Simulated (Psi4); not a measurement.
# One shape, several levels: doublet [CH2Br2]+

Aim: a comparison of 5 runs (UHF/STO-3G, UHF/3-21G, UB3LYP/6-31G*, UHSE06/def2-SVPD, UTPSSh/def2-SVPD) of doublet [CH2Br2]+. 

Program for the calculation: Psi4 1.11.

### 1 Starting point

[CH2Br2]+ has 5 atoms, charge +1, and is taken as a doublet. SMILES of the parent species: `BrCBr`. Geometry: relaxed at PBE0-D4/def2-TZVP. That shape belongs to the parent species and isn't relaxed for this state.

Bond lengths: Br1–C2 1.922 Å, C2–Br3 1.922 Å, C2–H4 1.084 Å, C2–H5 1.084 Å. Angles: Br1–C2–Br3 113.8°, Br1–C2–H4 107.8°, Br1–C2–H5 107.8°, Br3–C2–H4 107.8°, Br3–C2–H5 107.8°, H4–C2–H5 112.1°.

### 2 The energy at UHF/STO-3G (run 1)

File ch2br2.xyz:

```xyz
5
CH2Br2
Br    -0.582370    -0.873340     1.500320
C     -0.105050     0.124070    -0.071970
Br     1.613500    -0.344140    -0.794330
H     -0.075830     1.173320     0.198040
H     -0.850250    -0.079900    -0.832070
```

File run_ase.py:

```python
import numpy as np
from ase.calculators.psi4 import Psi4
from ase.io import read

a = read('ch2br2.xyz')
calc = Psi4(atoms=a, method='scf', basis='STO-3G', memory='2200MB', num_threads=1, charge=1, multiplicity=2, label='ch2br2', reference='uhf')
calc.psi4.set_options({'puream': True, 'e_convergence': 1e-09, 'd_convergence': 1e-08, 'scf_type': 'pk', 'maxiter': 100})
a.calc = calc

print(f'energy: {a.get_potential_energy():.6f} eV')
```

Run with:

```console
$ python run_ase.py
```

ch2br2.dat:

```text
[...]
  Running in c1 symmetry.
[...]
  Nuclear repulsion =  353.005280586444883
[...]
  Multiplicity = 2
[...]
  Nalpha       = 39
  Nbeta        = 38
[...]
    Number of basis functions: 43
[...]
   @UHF iter   1: -5127.25141759450253   -2.85634e+00   1.41076e-02 ADIIS/DIIS
[...]
   @UHF iter  15: -5127.58233917952020   -2.72848e-12   4.29637e-09 DIIS
[...]
   @S^2 Observed:                7.530526767E-01
[...]
  @UHF Final Energy: -5127.58233917952020
   => Energetics <=
    Nuclear Repulsion Energy =            353.0052805864448828
    One-Electron Energy =               -7854.1359189766080817
    Two-Electron Energy =                2373.5482992106426536
    Total Energy =                      -5127.5823391795202042
  UHF NO Occupations:
  HONO-2 :   37  A 1.9994487
  HONO-1 :   38  A 1.9992959
  HONO-0 :   39  A 1.0000000
  LUNO+0 :   40  A 0.0007041
  LUNO+1 :   41  A 0.0005513
[...]
 Multipole Moments:
 ------------------------------------------------------------------------------------
     Multipole            Electronic (a.u.)      Nuclear  (a.u.)        Total (a.u.)
 ------------------------------------------------------------------------------------
 L = 1.  Multiply by 2.5417464519 to convert [e a0] to [Debye]
 Dipole X            :          2.1535633           -2.6558432           -0.5022799
 Dipole Y            :         -2.5424716            3.1358289            0.5933573
 Dipole Z            :          1.4741369           -1.8184034           -0.3442665
 Magnitude           :                                                    0.8502220
[...]
```

On the terminal:

```text
energy: -139528.622403 eV
```

Wall time 1.9 s (1 thread of Intel Xeon 6975P-C (Granite Rapids), shared host); peak memory 0.23 GiB.

### 3 A single-point energy at UHF/3-21G (run 2)

File job.in:

```
memory 2200 MB

molecule {
  1 2
  Br    -0.582370    -0.873340     1.500320
  C     -0.105050     0.124070    -0.071970
  Br     1.613500    -0.344140    -0.794330
  H     -0.075830     1.173320     0.198040
  H     -0.850250    -0.079900    -0.832070
  symmetry c1
}

set globals {
  reference uhf
  puream true
  e_convergence 1e-09
  d_convergence 1e-08
  scf_type pk
  maxiter 100
}

e, wfn = energy('hf/3-21G', return_wfn=True)
oeprop(wfn, 'LOWDIN_CHARGES', 'WIBERG_LOWDIN_INDICES', 'DIPOLE')
print_variables()
```

Run with:

```console
$ psi4 -i job.in -o job.out -n 1
```

job.out:

```text
[...]
  Running in c1 symmetry.
[...]
  Nuclear repulsion =  353.005280586444883
[...]
  Multiplicity = 2
[...]
  Nalpha       = 39
  Nbeta        = 38
[...]
    Number of basis functions: 57
[...]
   @UHF iter   1: -5158.33898132217655   -2.77489e+00   9.60736e-03 ADIIS/DIIS
[...]
   @UHF iter  16: -5158.51202112705596   -9.09495e-13   9.37763e-09 DIIS
[...]
   @S^2 Observed:                7.555114738E-01
[...]
  @UHF Final Energy: -5158.51202112705596
   => Energetics <=
    Nuclear Repulsion Energy =            353.0052805864448828
    One-Electron Energy =               -7875.9642577277709279
    Two-Electron Energy =                2364.4469560142692899
    Total Energy =                      -5158.5120211270568689
  UHF NO Occupations:
  HONO-2 :   37  A 1.9993493
  HONO-1 :   38  A 1.9988748
  HONO-0 :   39  A 1.0000000
  LUNO+0 :   40  A 0.0011252
  LUNO+1 :   41  A 0.0006507
[...]
 Multipole Moments:
 ------------------------------------------------------------------------------------
     Multipole            Electronic (a.u.)      Nuclear  (a.u.)        Total (a.u.)
 ------------------------------------------------------------------------------------
 L = 1.  Multiply by 2.5417464519 to convert [e a0] to [Debye]
 Dipole X            :          2.1443844           -2.6558432           -0.5114588
 Dipole Y            :         -2.5317492            3.1358289            0.6040797
 Dipole Z            :          1.4679937           -1.8184034           -0.3504097
 Magnitude           :                                                    0.8656150
[...]
```

Run time: 1.7 s. Hardware: 1 thread of Intel Xeon 6975P-C (Granite Rapids), shared host; peak memory 0.21 GiB.

Runs 3 to 4 aren't shown in full; the table further down has their settings and results.

### 4 Energy and forces at UTPSSh/def2-SVPD (run 5)

ch2br2.xyz is that of step 2.

File run.py:

```python
import psi4

psi4.set_memory('2200 MB')
psi4.set_num_threads(1)
psi4.core.set_output_file('run.log', False)

with open('ch2br2.xyz') as f:
    atoms = ''.join(f.readlines()[2:])
m = psi4.geometry('1 2\n' + atoms + 'symmetry c1\nno_reorient\nno_com')

options = {'basis': 'def2-SVPD', 'reference': 'uks', 'puream': True, 'e_convergence': 1e-09, 'd_convergence': 1e-08, 'scf_type': 'pk', 'dft_radial_points': 99, 'dft_spherical_points': 590, 'maxiter': 100}
psi4.set_options(options)

result = psi4.gradient("TPSSH")
print('gradient / Eh bohr^-1')
print(result.np.round(6))
for k, v in sorted(psi4.core.scalar_variables().items()):
    print(f'{k:45s} {v:18.10f}')
```

Run with:

```console
$ python run.py
```

run.log:

```text
[...]
  Running in c1 symmetry.
[...]
  Nuclear repulsion =  353.005280586444883
[...]
  Multiplicity = 2
[...]
  Nalpha       = 39
  Nbeta        = 38
[...]
    Number of basis functions: 118
[...]
   @UKS iter   1: -5185.95785025887835   -2.11010e+00   1.56500e-02 DIIS/ADIIS
[...]
   @UKS iter  13: -5186.42983009703858   -2.72848e-12   4.01525e-09 DIIS
[...]
   @S^2 Observed:                7.540999023E-01
[...]
  @UKS Final Energy: -5186.42983009703858
   => Energetics <=
    Nuclear Repulsion Energy =            353.0052805864448828
    One-Electron Energy =               -7899.0954922297332814
    Two-Electron Energy =                2529.4949787122582165
    DFT Exchange-Correlation Energy =    -169.8345971660078249
    Empirical Dispersion Energy =           0.0000000000000000
    VV10 Nonlocal Energy =                  0.0000000000000000
    Total Energy =                      -5186.4298300970367563
  UHF NO Occupations:
  HONO-2 :   37  A 1.9997583
  HONO-1 :   38  A 1.9985302
[...]
  -Total Gradient:
     Atom            X                  Y                   Z
    ------   -----------------  -----------------  -----------------
       1       -0.013385573560     0.008983180176    -0.000865392998
       2        0.013682695815    -0.016141716322     0.009347910408
       3       -0.003802223866     0.011298785885    -0.010887533378
       4       -0.001249399832    -0.006943230525    -0.002793847073
       5        0.004765941217     0.002789461076     0.005206710856
[...]
```

On the terminal:

```text
gradient / Eh bohr^-1
[[-0.013386  0.008983 -0.000865]
 [ 0.013683 -0.016142  0.009348]
 [-0.003802  0.011299 -0.010888]
 [-0.001249 -0.006943 -0.002794]
 [ 0.004766  0.002789  0.005207]]
CURRENT ENERGY                                  -5186.4298300970
CURRENT REFERENCE ENERGY                        -5186.4298300970
DD SOLVATION ENERGY                                 0.0000000000
DFT FUNCTIONAL TOTAL ENERGY                     -5186.4298300970
DFT TOTAL ENERGY                                -5186.4298300970
DFT VV10 ENERGY                                     0.0000000000
DFT XC ENERGY                                    -169.8345971660
GRID ELECTRONS ALPHA                               39.0000001235
GRID ELECTRONS BETA                                38.0000001319
GRID ELECTRONS TOTAL                               77.0000002554
NUCLEAR REPULSION ENERGY                          353.0052805864
ONE-ELECTRON ENERGY                             -7899.0954922297
PCM POLARIZATION ENERGY                             0.0000000000
PE ENERGY                                           0.0000000000
SCF ITERATION ENERGY                            -5186.4298300970
SCF ITERATIONS                                     13.0000000000
SCF TOTAL ENERGY                                -5186.4298300970
TWO-ELECTRON ENERGY                              2529.4949787123
XC GRID RADIAL POINTS                              99.0000000000
XC GRID SPHERICAL POINTS                          590.0000000000
XC GRID TOTAL POINTS                           279708.0000000000
```

Wall time 61 s (1 thread of Intel Xeon 6975P-C (Granite Rapids), shared host); peak memory 0.7 GiB.

### 5 All runs side by side

```
run                                level  Cartesian functions         integration grid   energy (Eh)  HOMO energy (eV)  LUMO energy (eV)   ⟨S²⟩  wall time
  1                           UHF/STO-3G                   no                        –  -5127.582339            -13.25             -8.47  0.753      1.9 s
  2                            UHF/3-21G                   no                        –  -5158.512021            -14.92            -10.17  0.756      1.7 s
  3  UB3LYP/6-31G* (Cartesian functions)                  yes  99 radial × 590 angular  -5186.686668            -14.06            -12.81  0.751       10 s
  4                     UHSE06/def2-SVPD                   no  99 radial × 590 angular  -5185.907499            -14.15            -13.06  0.756       68 s
  5                     UTPSSh/def2-SVPD                   no  99 radial × 590 angular  -5186.429830            -13.88            -13.11  0.754       61 s
```

### 6 What came out

| quantity | value |
| --- | --- |
| run 5: total energy | -5186.42983 Eh |
| run 5: HOMO energy (highest over α and β) | -13.88 eV |
| run 5: LUMO energy (lowest over α and β) | -13.11 eV |
| run 5: ⟨S²⟩ | 0.754 |
| run 5: largest force on an atom | 1.190 eV/Å |

Totals of different functionals can't be ranked against each other. In run 1 the basis is minimal, so the values are rough. All runs together took 2.4 min, the longest 68 s.
